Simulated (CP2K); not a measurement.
# SiCNCl2F (SMILES N#C[Si](F)(Cl)Cl): BLYP-D3(BJ)/DZVP-MOLOPT-SR-GTH (core potential)

Aim: the vertical ionisation energy of SiCNCl2F at BLYP-D3(BJ)/DZVP-MOLOPT-SR-GTH (core potential), from 2 runs. 

The results are computed with CP2K 2026.2.

3 further runs of the same task are left out: 2 that didn't finish, 1 set aside as unsound or not needed. Runs told in other sessions of the task aren't counted.

### Step 1. The structure to begin with

SiCNCl2F: 6 atoms, total charge 0, spin state singlet. SMILES: `N#C[Si](F)(Cl)Cl`. The coordinates come from a PBE0-D4/def2-TZVP relaxation.

Bond lengths: N1–C2 1.151 Å, C2–Si3 1.830 Å, Si3–F4 1.572 Å, Si3–Cl5 2.006 Å, Si3–Cl6 2.006 Å. Angles: N1–C2–Si3 179.1°, C2–Si3–F4 107.4°, C2–Si3–Cl5 109.0°, C2–Si3–Cl6 109.0°, F4–Si3–Cl5 109.6°, F4–Si3–Cl6 109.6°, Cl5–Si3–Cl6 112.0°.

### Step 2. The energy at BLYP-D3(BJ)/DZVP-MOLOPT-SR-GTH (core potential)

File molecule.xyz:

```xyz
6

N      1.752600    -1.361000     1.114200
C      0.923100    -0.763300     0.585900
Si    -0.381900     0.210300    -0.249400
F     -1.471500    -0.801900    -0.758800
Cl     0.422900     1.177100    -1.812500
Cl    -1.203100     1.474700     1.074300
```

File molecule.inp:

```
&FORCE_EVAL
 METHOD Quickstep
 &DFT
  BASIS_SET_FILE_NAME BASIS_MOLOPT
  POTENTIAL_FILE_NAME GTH_POTENTIALS
  # Quickstep
  &QS
   METHOD GPW
   EPS_DEFAULT 1.0E-10
  &END QS
  # plane-wave cutoff in Ry
  &MGRID
   CUTOFF 400
   REL_CUTOFF 50
   NGRIDS 4
  &END MGRID
  # cluster boundary conditions
  &POISSON
   PERIODIC NONE
   POISSON_SOLVER MULTIPOLE
  &END POISSON
  &SCF
   SCF_GUESS ATOMIC
   EPS_SCF 1.0E-06
   MAX_SCF 150
   ADDED_MOS 3
   &DIAGONALIZATION
    ALGORITHM STANDARD
   &END DIAGONALIZATION
   &MIXING
    METHOD PULAY_MIXING
    ALPHA 0.2
    NBUFFER 4
   &END MIXING
  &END SCF
  # exchange and correlation
  &XC
   &XC_FUNCTIONAL BLYP
   &END XC_FUNCTIONAL
   &VDW_POTENTIAL
    POTENTIAL_TYPE PAIR_POTENTIAL
    &PAIR_POTENTIAL
     TYPE DFTD3(BJ)
     PARAMETER_FILE_NAME dftd3.dat
     REFERENCE_FUNCTIONAL BLYP
     R_CUTOFF 15
    &END PAIR_POTENTIAL
   &END VDW_POTENTIAL
  &END XC
  # extra output
  &PRINT
   &MOMENTS
    PERIODIC F
    REFERENCE COM
    MAX_MOMENT 1
   &END MOMENTS
   &MO ON
    ENERGIES T
    OCCUPATION_NUMBERS T
    NDIGITS 6
    &EACH
     QS_SCF 0
    &END EACH
    ADD_LAST NUMERIC
   &END MO
   &HIRSHFELD OFF
   &END HIRSHFELD
  &END PRINT
 &END DFT
 &SUBSYS
  # box in angstrom
  &CELL
   ABC 10.2 9.8 9.9
   PERIODIC NONE
  &END CELL
  &TOPOLOGY
   COORD_FILE_NAME molecule.xyz
   COORD_FILE_FORMAT XYZ
   &CENTER_COORDINATES
   &END CENTER_COORDINATES
  &END TOPOLOGY
  &KIND N
   BASIS_SET DZVP-MOLOPT-SR-GTH-q5
   POTENTIAL GTH-BLYP-q5
  &END KIND
  &KIND C
   BASIS_SET DZVP-MOLOPT-SR-GTH-q4
   POTENTIAL GTH-BLYP-q4
  &END KIND
  &KIND Si
   BASIS_SET DZVP-MOLOPT-SR-GTH-q4
   POTENTIAL GTH-BLYP-q4
  &END KIND
  &KIND F
   BASIS_SET DZVP-MOLOPT-SR-GTH-q7
   POTENTIAL GTH-BLYP-q7
  &END KIND
  &KIND Cl
   BASIS_SET DZVP-MOLOPT-SR-GTH-q7
   POTENTIAL GTH-BLYP-q7
  &END KIND
 &END SUBSYS
&END FORCE_EVAL

&GLOBAL
 PROJECT_NAME molecule
 RUN_TYPE ENERGY
 PRINT_LEVEL MEDIUM
&END GLOBAL
```

The run is started by

```console
$ OMP_NUM_THREADS=1 cp2k.psmp molecule.inp > molecule.out
```

Output:

```text
CP2K| version string:                                       CP2K version 2026.2
 CP2K| Input file name                                              molecule.inp

 GLOBAL| Basis set file name                                        BASIS_MOLOPT
 GLOBAL| Potential file name                                      GTH_POTENTIALS
 GLOBAL| Coordinate file name                                       molecule.xyz
 GLOBAL| Method name                                                        CP2K
 GLOBAL| Project name                                                   molecule
 GLOBAL| Run type                                                         ENERGY
 GLOBAL| FFT library                                                       FFTW3
 GLOBAL| Diagonalization library                                       ScaLAPACK
 GLOBAL| Global print level                                               MEDIUM
 GLOBAL| Total number of message passing processes                             1
 GLOBAL| Number of threads for this process                                    1
 GLOBAL| CPU model name                                                  UNKNOWN

 CELL| Volume [angstrom^3]:                                           989.604000
 CELL| Vector a [angstrom]:      10.200     0.000     0.000   |a| =    10.200000
 CELL| Vector b [angstrom]:       0.000     9.800     0.000   |b| =     9.800000
 CELL| Vector c [angstrom]:       0.000     0.000     9.900   |c| =     9.900000
 CELL| Angle (b,c), alpha [degree]:                                    90.000000
 CELL| Angle (a,c), beta  [degree]:                                    90.000000
 CELL| Angle (a,b), gamma [degree]:                                    90.000000
 CELL| Numerically orthorhombic:                                             YES
 CELL| Periodicity                                                          NONE

 GENERATE|  Preliminary Number of Bonds generated:                             0
 GENERATE|  Achieved consistency in connectivity generation.

 PW_GRID| Information for grid number                                          1
 PW_GRID| Cutoff [a.u.]                                                     30.6
 PW_GRID| spherical cutoff:                                                   NO
 PW_GRID|   Bounds   1              0      49                Points:          50
 PW_GRID|   Bounds   2              0      49                Points:          50
 PW_GRID|   Bounds   3              0      49                Points:          50
 PW_GRID| Volume element (a.u.^3)  0.5343E-01     Volume (a.u.^3)      6678.1789
 PW_GRID| Grid span                                                    HALFSPACE

 DFT| Spin restricted Kohn-Sham (RKS) calculation                            RKS
 DFT| Multiplicity                                                             1
 DFT| Number of spin states                                                    1
 DFT| Charge                                                                   0
 DFT| Self-interaction correction (SIC)                                       NO
 DFT| Cutoffs: density                                              1.000000E-10
 DFT|          gradient                                             1.000000E-10
 DFT|          tau                                                  1.000000E-10
 DFT|          cutoff_smoothing_range                               0.000000E+00
 DFT| XC density smoothing                                                  NONE
 DFT| XC derivatives                                                          PW

 FUNCTIONAL| BECKE88:
 FUNCTIONAL| LYP:

 vdW POTENTIAL|                                                   Pair Potential
 vdW POTENTIAL|          DFT-D3 (Version 3.1)
 vdW POTENTIAL|          Potential Form: S. Grimme et al, JCP 132: 154104 (2010)
 vdW POTENTIAL|          BJ Damping: S. Grimme et al, JCC 32: 1456 (2011)
 vdW POTENTIAL|          Cutoff Radius [Bohr]:                             28.35
 vdW POTENTIAL|          s6 Scaling Factor:                               1.0000
 vdW POTENTIAL|          a1 Damping Factor:                               0.4298
 vdW POTENTIAL|          s8 Scaling Factor:                               2.6996
 vdW POTENTIAL|          a2 Damping Factor:                               4.2359
 vdW POTENTIAL|          Cutoff for CN calculation:                   0.1000E-05

 QS| Method:                                                                 GPW
 QS| Density plane wave grid type                        NON-SPHERICAL FULLSPACE
 QS| Number of grid levels:                                                    4
 QS| Density cutoff [a.u.]:                                                200.0
 QS| Multi grid cutoff [a.u.]: 1) grid level                               200.0
 QS|                           2) grid level                                66.7
 QS|                           3) grid level                                22.2
 QS|                           4) grid level                                 7.4
 QS| Grid level progression factor:                                          3.0
 QS| Relative density cutoff [a.u.]:                                        25.0
 QS| Interaction thresholds: eps_pgf_orb:                                1.0E-05
 QS|                         eps_filter_matrix:                          0.0E+00
 QS|                         eps_core_charge:                            1.0E-12
 QS|                         eps_rho_gspace:                             1.0E-10
 QS|                         eps_rho_rspace:                             1.0E-10
 QS|                         eps_gvg_rspace:                             1.0E-05
[... 180 lines left out ...]
  Step     Update method      Time    Convergence         Total energy    Change
[... 1 line left out ...]
  Decoupling Energy:                                               0.0000356352
[... 1 line left out ...]
  Decoupling Energy:                                               0.0000582631
[... 1 line left out ...]
  Decoupling Energy:                                               0.0001833669
[... 1 line left out ...]
  Decoupling Energy:                                               0.0002660556
[... 1 line left out ...]
  Decoupling Energy:                                               0.0002825603
[... 1 line left out ...]
  Decoupling Energy:                                               0.0003031323
[... 1 line left out ...]
  Decoupling Energy:                                               0.0003247833
[... 1 line left out ...]
  Decoupling Energy:                                               0.0003359913
[... 1 line left out ...]
  Decoupling Energy:                                               0.0003555868
[... 1 line left out ...]
  Decoupling Energy:                                               0.0003521771
[... 1 line left out ...]
  Decoupling Energy:                                               0.0003575657
[... 1 line left out ...]
  Decoupling Energy:                                               0.0003612507
[... 1 line left out ...]
  Decoupling Energy:                                               0.0003600286
[... 1 line left out ...]
  Decoupling Energy:                                               0.0003607454
[... 1 line left out ...]
  Decoupling Energy:                                               0.0003612083
[... 1 line left out ...]
  Decoupling Energy:                                               0.0003610611
[... 1 line left out ...]
  Decoupling Energy:                                               0.0003611049
[... 1 line left out ...]
  Decoupling Energy:                                               0.0003612205
[... 1 line left out ...]
  Decoupling Energy:                                               0.0003612047
[... 1 line left out ...]
  Decoupling Energy:                                               0.0003612248
[... 1 line left out ...]
  Decoupling Energy:                                               0.0003612197
[... 1 line left out ...]
  Decoupling Energy:                                               0.0003612526
[... 1 line left out ...]
  Decoupling Energy:                                               0.0003612720
[... 1 line left out ...]
  Decoupling Energy:                                               0.0003612835
[... 1 line left out ...]
  Decoupling Energy:                                               0.0003612877
[... 1 line left out ...]
  Decoupling Energy:                                               0.0003612964
[... 1 line left out ...]
  Decoupling Energy:                                               0.0003612985
[... 1 line left out ...]
  Decoupling Energy:                                               0.0003613020
[... 1 line left out ...]
  Decoupling Energy:                                               0.0003613003
[... 1 line left out ...]
  Decoupling Energy:                                               0.0003613061
[... 1 line left out ...]
  Decoupling Energy:                                               0.0003613099
[... 1 line left out ...]
  Decoupling Energy:                                               0.0003613114
[... 1 line left out ...]
  Decoupling Energy:                                               0.0003613130
[... 1 line left out ...]
  Decoupling Energy:                                               0.0003613165
[... 1 line left out ...]
  Decoupling Energy:                                               0.0003613174
[... 1 line left out ...]
  Decoupling Energy:                                               0.0003613170
[... 1 line left out ...]
  Decoupling Energy:                                               0.0003613175
[... 2 lines left out ...]
  *** SCF run converged in    37 steps ***

  Electronic density on regular grids:        -33.9999999772        0.0000000228
  Core density on regular grids:               33.9999999975       -0.0000000025
  Total charge density on r-space grids:        0.0000000203
  Total charge density g-space grids:           0.0000000203

  Overlap energy of the core charge distribution:               0.00000743991316
  Self energy of the core charge distribution:               -180.60800633112740
  Core Hamiltonian energy:                                     47.37548222633879
  Hartree energy:                                              75.31252676231421
  Exchange-correlation energy:                                -15.81044169962246
  Dispersion energy:                                           -0.01670442482060

  Total energy:                                               -73.74713602700430

 MO| EIGENVALUES AND OCCUPATION NUMBERS
 MO|
 MO|  Index      Eigenvalue [a.u.]        Eigenvalue [eV]             Occupation
 MO|      1              -1.139147             -30.997765               2.000000
 MO|      2              -0.848480             -23.088314               2.000000
 MO|      3              -0.814265             -22.157287               2.000000
[... 16 lines of this table left out ...]
 MO|     20              -0.036390              -0.990220               0.000000
 MO| Sum:                                                              34.000000
 MO| E(Fermi):           -0.311481 a.u.         -8.475842 eV
 MO| Band gap:            0.231740 a.u.          6.305964 eV

 !-----------------------------------------------------------------------------!
                     Mulliken Population Analysis

 #  Atom  Element  Kind  Atomic population                           Net charge
       1     N        1          5.377811                             -0.377811
       2     C        2          3.695295                              0.304705
       3     Si       3          3.581138                              0.418862
       4     F        4          7.261187                             -0.261187
       5     Cl       5          7.043170                             -0.043170
       6     Cl       5          7.041399                             -0.041399
 # Total charge                             34.000000                 -0.000000

 !-----------------------------------------------------------------------------!

 ELECTRIC/MAGNETIC MOMENTS
  Reference Point [Bohr]              8.96904893      9.89305327      9.68655615
  Charges
    Electronic=    -34.00000000    Core=    34.00000000    Total=    -0.00000000
  Dipoles are based on the traditional operator.
  Dipole moment [Debye]
    X= -0.1273694E+01 Y=  0.1868823E+01 Z= -0.9141954E+00  Total=      2.4393749

 ENERGY| Total FORCE_EVAL ( QS ) energy [hartree]            -73.747136027004302

 MEMORY| Estimated peak process memory [MiB]                                1085

 -------------------------------------------------------------------------------
 ----                             MULTIGRID INFO                            ----
 -------------------------------------------------------------------------------
 count for grid        1:          24921          cutoff [a.u.]          200.00
 count for grid        2:          17263          cutoff [a.u.]           66.67
 count for grid        3:           9716          cutoff [a.u.]           22.22
 count for grid        4:           1833          cutoff [a.u.]            7.41
 total gridlevel count  :          53733

 -------------------------------------------------------------------------------
 -                                                                             -
 -                                T I M I N G                                  -
 -                                                                             -
 -------------------------------------------------------------------------------
 SUBROUTINE                       CALLS  ASD         SELF TIME        TOTAL TIME
                                MAXIMUM       AVERAGE  MAXIMUM  AVERAGE  MAXIMUM
 CP2K                                 1  1.0    0.140    0.140   66.874   66.874
 qs_energies                          1  2.0    0.000    0.000   66.020   66.020
 scf_env_do_scf                       1  3.0    0.000    0.000   65.332   65.332
 scf_env_do_scf_inner_loop           37  4.0    0.006    0.006   65.332   65.332
 qs_ks_update_qs_env                 37  5.0    0.001    0.001   48.880   48.880
 rebuild_ks_matrix                   37  6.0    0.000    0.000   48.876   48.876
 qs_ks_build_kohn_sham_matrix        37  7.0    0.008    0.008   48.876   48.876
 fft_wrap_pw1pw2                    671 10.1    0.021    0.021   42.151   42.151
 fft_wrap_pw1pw2_200                446 11.4    0.159    0.159   40.712   40.712
 qs_vxc_create                       37  8.0    0.001    0.001   34.580   34.580
[... 4 lines of this table left out ...]
 pw_gather_s                        301 11.8   14.900   14.900   14.900   14.900
 -------------------------------------------------------------------------------

 -------------------------------------------------------------------------------
```

Run time: 68 s. Hardware: 1 thread of Arm Neoverse V1, shared host; peak memory 1.1 GiB.

(Part 1 of 2 ends here.)
